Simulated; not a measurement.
# Al3NiW: from a guess to a relaxed structure, part 4 of 4

The task: take a trial cell of Al3NiW to zero force and stress.

DFT PBE, scalar-relativistic, plane waves, PAW. The steps go on from the part before.

## Step 5: Changing settings: accuracy medium, ecutwfc left out

Input file input.yaml:

```yaml
crystal:
  lattice:
    - [4.8253668769, 0.0, 0.0]
    - [0.0, 4.8253668769, 0.0]
    - [0.0, 0.0, 4.8253668769]
  atoms:
    - { symbol: Al, position: [0.0, 0.5, 0.5] }
    - { symbol: Al, position: [0.5, 0.0, 0.5] }
    - { symbol: Al, position: [0.5, 0.5, 0.0] }
    - { symbol: Ni, position: [0.0, 0.0, 0.0], spin: -0.94 }
    - { symbol: W, position: [0.5, 0.5, 0.5], spin: -0.42 }
kpoints:
  mp_grid: { grid: [8, 8, 8] }
hamiltonian:
  xc: pbe
scf:
  occupations: { method: gaussian, width: 0.1 }
output:
  forces: true
  eigenvalues: true
  stress: true
magnetization:
  spin_polarized: true
accuracy: medium
```

Launch:

```console
> dft run input.yaml --threads 1 --pin off --max-ram 2560MiB --backend cpu --events-out ev --progress --plain --runs-dir out
```

The log of the run:

```text
Warning: RAYON_NUM_THREADS=1 ignored (pool sized by the plan → 1); use --threads N
Engine: dft, aarch64-unknown-linux-gnu
Pseudopotentials: kind: paw
Pseudopotential: Al, paw, valence charge 3, recommended cutoff 420 eV (normal), Al.paw
Pseudopotential: Ni, paw, valence charge 18, recommended cutoff 420 eV (normal), Ni.paw
Pseudopotential: W, paw, valence charge 14, recommended cutoff 420 eV (normal), W.paw
Functional definition: PBE
  parameter kappa = 0.804
  parameter beta = 0.06672455060314922
  exchange = pbe_x(kappa = kappa, mu = beta*pi^2/3)
  correlation = pbe_c(beta = beta)
Crystal: 5 atoms, lattice volume = 112.355 Å³
Basis set: ecut = 420 eV, 2205 PW (Γ), exchange–correlation on 72×72×72 points (8 copies of the dense FFT grid, shifted against one another)
Bands: 27, of which v1, the nominal top of the filled ones, is band 21 counted from 1 (20 counted from 0)
Symmetry: 48 space group operations
Space group: Pm-3m (ITA 221), of the structure as read, at distance tolerance 4.8e-5 Å
Magnetic group: BNS 221.92 (UNI 1594), of the structure as read, at distance tolerance 4.8e-5 Å
k-points: 35 of 512
Non-local potential: Al, projectors of the file, l = 0: 2, l = 1: 2, l = 2: 1
Non-local potential: Ni, projectors of the file, l = 0: 3, l = 1: 2, l = 2: 3, l = 3: 1
Non-local potential: W, projectors of the file, l = 0: 3, l = 1: 2, l = 2: 2, l = 3: 1
PAW form: soft (Blöchl's): semilocal exchange-correlation on the pseudo side does not see the compensation charge
PAW one-centre angular grid: Al, 110 points (default); XC on 64 Gauss nodes
PAW one-centre angular grid: Ni, 590 points (default); XC on 64 Gauss nodes
PAW one-centre angular grid: W, 590 points (default); XC on 64 Gauss nodes
Initial density: superposition of atomic densities (chi_scale 0.1, normalization cell, long waves kept (reshape's long-wave potential 0.01 eV rms))
Starting moments: Σ|m| = 1.36 μB on 2 of 5 sites
Initial wavefunctions: pseudopotential atomic-orbital guess
Functional: x = pbe(κ = 0.804, μ = 0.2195149727645171), c = pbe(β = 0.06672455060314922)
SCF iter   1: F=—  HF=-17829.389734 eV  |F-HF|=—  |Δ(HF+E_count)|=         —  Δρ=1.01e-1 (↑1.01e-1 ↓5.44e-2)  dr2=1.97e1  dr2_m=6.10e-1  M=-0.691 μB ∫|m|=0.731 μB  β_m=0.30  ethr=3.10e-3  ⟨swp⟩=6.3  Hψ=8498  notcnv=0
Mixer restart at iter 1: flushing history
preconditioner: auto → Kerker (q_TF=auto, 2.306 Å⁻¹)  [metal: Δε(μ)=0.007 eV  Ē_g=4.599 eV  σ=0.100 eV  W_gap=0.04  n_scr=26 (ndim 8)  ℏωp=17.5 eV  f_vac=0.000  D(μ)=5.89/eV (n_scr^D=56)]
spin=Collinear: Kerker preconditioning applied to the charge; magnetization (m = ρ↑ − ρ↓) channel mixes plain (no charge-response kernel on spin).
SCF iter   2: F=—  HF=-17831.079297 eV  |F-HF|=—  |Δ(HF+E_count)|=    1.69e0  Δρ=2.90e-2 (↑2.90e-2 ↓1.71e-2)  dr2=1.41e0  dr2_m=2.96e-1  M=-1.508 μB ∫|m|=1.589 μB  β_m=0.29  ethr=3.10e-3  ⟨swp⟩=3.0  Hψ=5029  notcnv=0  defer=79
SCF iter   3: F=—  HF=-17830.942603 eV  |F-HF|=—  |Δ(HF+E_count)|=   1.37e-1  Δρ=1.78e-2 (↑1.41e-2 ↓1.78e-2)  dr2=1.24e0  dr2_m=4.30e-2  M=-1.355 μB ∫|m|=1.444 μB  β_m=0.61  ethr=3.10e-3  ⟨swp⟩=2.1  Hψ=3318  notcnv=0  defer=75
SCF iter   4: F=—  HF=-17831.383594 eV  |F-HF|=—  |Δ(HF+E_count)|=   4.41e-1  Δρ=8.67e-3 (↑8.67e-3 ↓6.79e-3)  dr2=1.99e-1  dr2_m=2.55e-3  M=-1.345 μB ∫|m|=1.509 μB  β_m=0.64  ethr=3.03e-3  ⟨swp⟩=2.1  Hψ=3290  notcnv=0  defer=76
SCF iter   5: F=—  HF=-17831.318342 eV  |F-HF|=—  |Δ(HF+E_count)|=   6.53e-2  Δρ=2.27e-3 (↑2.27e-3 ↓2.22e-3)  dr2=1.86e-2  dr2_m=1.70e-3  M=-1.288 μB ∫|m|=1.460 μB  β_m=0.82  ethr=4.85e-4  ⟨swp⟩=2.1  Hψ=3078  notcnv=0  defer=73
SCF iter   6: F=—  HF=-17831.321282 eV  |F-HF|=—  |Δ(HF+E_count)|=   2.94e-3  Δρ=2.12e-3 (↑2.12e-3 ↓7.87e-4)  dr2=6.37e-3  dr2_m=1.61e-3  M=-1.288 μB ∫|m|=1.469 μB  β_m=0.91  ethr=4.54e-5  ⟨swp⟩=2.7  Hψ=2891  notcnv=0  defer=74
SCF iter   7: F=—  HF=-17831.321557 eV  |F-HF|=—  |Δ(HF+E_count)|=   2.75e-4  Δρ=2.75e-4 (↑2.75e-4 ↓1.67e-4)  dr2=5.96e-4  dr2_m=6.38e-6  M=-1.301 μB ∫|m|=1.489 μB  β_m=0.87  ethr=1.55e-5  ⟨swp⟩=2.0  Hψ=2478  notcnv=0  defer=74
SCF iter   8: F=—  HF=-17831.321570 eV  |F-HF|=—  |Δ(HF+E_count)|=   1.26e-5  Δρ=4.34e-4 (↑4.34e-4 ↓1.06e-4)  dr2=3.80e-4  dr2_m=5.12e-5  M=-1.301 μB ∫|m|=1.490 μB  β_m=0.94  ethr=1.45e-6  ⟨swp⟩=1.6  Hψ=2329  notcnv=0  defer=74
SCF iter   9: F=—  HF=-17831.321595 eV  |F-HF|=—  |Δ(HF+E_count)|=   2.54e-5  Δρ=7.54e-5 (↑3.03e-5 ↓7.54e-5)  dr2=5.16e-6  dr2_m=2.11e-6  M=-1.299 μB ∫|m|=1.487 μB  β_m=0.97  ethr=9.26e-7  ⟨swp⟩=2.0  Hψ=2500  notcnv=0  defer=74
SCF iter  10: F=—  HF=-17831.321568 eV  |F-HF|=—  |Δ(HF+E_count)|=   2.68e-5  Δρ=8.18e-5 (↑8.18e-5 ↓1.73e-5)  dr2=7.62e-6  dr2_m=1.20e-6  M=-1.300 μB ∫|m|=1.488 μB  β_m=0.97  ethr=1.26e-8  ⟨swp⟩=2.0  Hψ=3016  notcnv=0  defer=74
SCF iter  11: F=—  HF=-17831.321568 eV  |F-HF|=—  |Δ(HF+E_count)|=   6.12e-7  Δρ=2.80e-5 (↑2.80e-5 ↓7.49e-6)  dr2=1.86e-6  dr2_m=1.70e-7  M=-1.300 μB ∫|m|=1.488 μB  β_m=0.98  ethr=1.26e-8  ⟨swp⟩=2.0  Hψ=2526  notcnv=0  defer=74
SCF iter  12: F=—  HF=-17831.321568 eV  |F-HF|=—  |Δ(HF+E_count)|=   1.97e-7  Δρ=2.26e-6 (↑2.26e-6 ↓1.55e-6)  dr2=2.79e-8  dr2_m=6.26e-10  M=-1.299 μB ∫|m|=1.488 μB  β_m=0.99  ethr=4.54e-9  ⟨swp⟩=2.1  Hψ=2560  notcnv=0  defer=74
SCF iter  13: F=—  HF=-17831.321568 eV  |F-HF|=—  |Δ(HF+E_count)|=   1.04e-9  Δρ=1.83e-6 (↑1.83e-6 ↓3.11e-7)  dr2=6.21e-9  dr2_m=7.15e-10  M=-1.299 μB ∫|m|=1.488 μB  β_m=1.00  ethr=6.80e-11  ⟨swp⟩=2.0  Hψ=2751  notcnv=0  defer=74
SCF iter  14: F=-17831.321568 eV  HF=-17831.321568 eV  |F-HF|=1.16e-8  |Δ(HF+E_count)|=   1.15e-9  Δρ=2.92e-6 (↑2.92e-6 ↓3.03e-7)  dr2=1.26e-8  dr2_m=1.84e-9  M=-1.299 μB ∫|m|=1.488 μB  ethr=1.51e-11  ⟨swp⟩=6.6  Hψ=7176  notcnv=0
SCF 1 converged in 14 iterations: F = -17831.321568 eV  dr2 = 1.26e-8
SCF converged after 14 iterations
Magnetization: -1.2994 μB (19.8503 up, 21.1497 down)
Absolute magnetization: 1.4888 μB (∫|ρ↑−ρ↓|, with the PAW one-centre terms)
Spin contamination: 0.0440 ħ² per cell (⟨S²⟩ above its minimum at these occupations)
Per-site moments (μB) at R_I (Å): [(-0.010472138965618697, 0.9952319183606251), (-0.010472138965617881, 0.9952319183606251), (-0.010472138965618633, 0.9952319183606251), (-0.8240037457497704, 1.407470476652189), (-0.2651086611781294, 0.9952319183606251)]
Free energy (F): -17831.321568 eV
Harris-Foulkes:  -17831.321568 eV  (|F-HF|=1.16e-8)
Internal energy: -17831.290569 eV  (E = F + TS)
E sigma→0 (E₀):  -17831.306068 eV
Entropy (-TS):   -0.030999 eV (-6.200 meV/atom)
Fermi energy:    6.607771 eV
--- Per-component energies (eV) ---
  E_band       = -725.579373
  E_kinetic    = 795.524057
  E_local      = -6824.646365  (includes V_loc(G=0)·N_el)
  E_nonlocal   = 691.063063
  E_hartree    = 2862.097527
  E_xc         = -461.562902
  E_vxc        = -422.232929  (∫ρ·V_xc dr)
  E_paw        = -11610.381299  (= ΣΔE_a)
  E_vpaw       = -689.474237  (= ΣTr[D̂ρ^β])
  E_aug_tail   = 0.000458  (compensation charges beyond the density's cutoff)
  E_ewald      = -3283.385108
  E_smearing   = -0.030999  (= −TS)
  E_closure    = 0.000000  (closes the sum)
  Σ components = -17831.321568   (vs F -17831.321568, Δ=0.00e0)
--- Forces (eV/Å), atoms counted from 1 ---
  atom   1  Al     0.00000000     0.00000000    -0.00000000
  atom   2  Al    -0.00000000     0.00000000     0.00000000
  atom   3  Al     0.00000000    -0.00000000     0.00000000
  atom   4  Ni    -0.00000000     0.00000000     0.00000000
  atom   5  W      0.00000000    -0.00000000     0.00000000
  max |Σ_I F_I| component: 1.25e-28 eV/Å
--- Stress (GPa, compression-positive) ---
       -0.000716       0.000000       0.000000
       -0.000000      -0.000716       0.000000
        0.000000       0.000000      -0.000716
  P = ⅓ Tr σ = -0.0007 GPa (-0.007 kbar)
--- Band table (eV; the first three rows and the last of 70) ---
  k-point 0 ↑: bands = ["-95.1830", "-65.5757", "-55.6354", "-55.6354", "-55.6354", "-29.9916", "-29.9916", "-29.9916", "-1.0258", "2.9365", "2.9365", "5.8825", "5.8825", "5.8825", "5.9941", "5.9941", "6.0283", "6.0283", "6.0283", "6.7992", "6.7992", "6.7992", "6.8570", "10.5098", "10.5098", "10.8132", "10.8132"]
  k-point 1 ↑: bands = ["-95.1830", "-65.5756", "-55.6354", "-55.6354", "-55.6354", "-29.9926", "-29.9916", "-29.9916", "-0.9259", "2.8602", "2.9705", "5.3268", "5.7939", "5.7939", "5.9591", "5.9926", "5.9926", "6.0082", "6.0523", "6.7798", "6.9335", "6.9335", "7.4551", "10.0847", "10.6868", "10.9509", "10.9509"]
  k-point 2 ↑: bands = ["-95.1830", "-65.5756", "-55.6354", "-55.6354", "-55.6354", "-29.9950", "-29.9916", "-29.9916", "-0.6418", "2.5081", "3.0579", "4.9071", "5.6323", "5.6323", "5.8658", "5.9128", "5.9128", "6.0322", "6.1169", "6.7264", "7.2177", "7.2177", "7.9834", "9.5779", "10.1302", "11.1691", "11.1691"]
  k-point 34 ↓: bands = ["-96.1517", "-65.7288", "-56.5821", "-56.5821", "-56.5821", "-30.2084", "-30.2084", "-30.2084", "2.7383", "3.1520", "3.1520", "3.1520", "3.8988", "3.8988", "3.8988", "5.3438", "5.3438", "5.5711", "5.5711", "5.5711", "5.5979", "5.5979", "5.9310", "9.5401", "9.5401", "9.5401", "14.3602"]
```

It took 40 s on 1 thread of Arm Neoverse N1, shared host; peak memory 0.49 GiB.

```csv
run,ending,energy change,pressure (GPa),gap (eV),abs. moment (μB),force (eV/Å),cycles,time
step 4,converged,0,0.0,0.00,1.49,0.00,-,2.3 min
variant,converged,0.0 meV/atom,0.0,0.00,1.49,0.00,14,40 s
```

The changed keys (accuracy and ecutwfc) make no visible difference here (energy 0.0 meV/atom).

## Step 6: What came out

This closing draws on all 4 parts. Changes of volume or cell count from the first structure of part 1.

| quantity | value |
| --- | --- |
| symmetry at the end (tolerance 0.05 Å) | space group Pm-3m (No. 221) |
| conventional cell | a = 4.825 Å, b = 4.825 Å, c = 4.825 Å, α = 90.00°, β = 90.00°, γ = 90.00° |
| volume | 22.47 Å³/atom |
| energy over the elements | +1.15 eV/atom |
| gap on the mesh | none (metal) |
| total moment | -1.30 μB/cell |

What this shows: The space group Pm-3m (No. 221) is kept, and the volume per atom grows by 61.8 % from the first guess. The formation energy is positive, so the separate elements lie lower. No finished test with a distortion of lower symmetry is shown, so the end may be a saddle point. The runs treat W without spin-orbit coupling. Other magnetic orders were not searched.
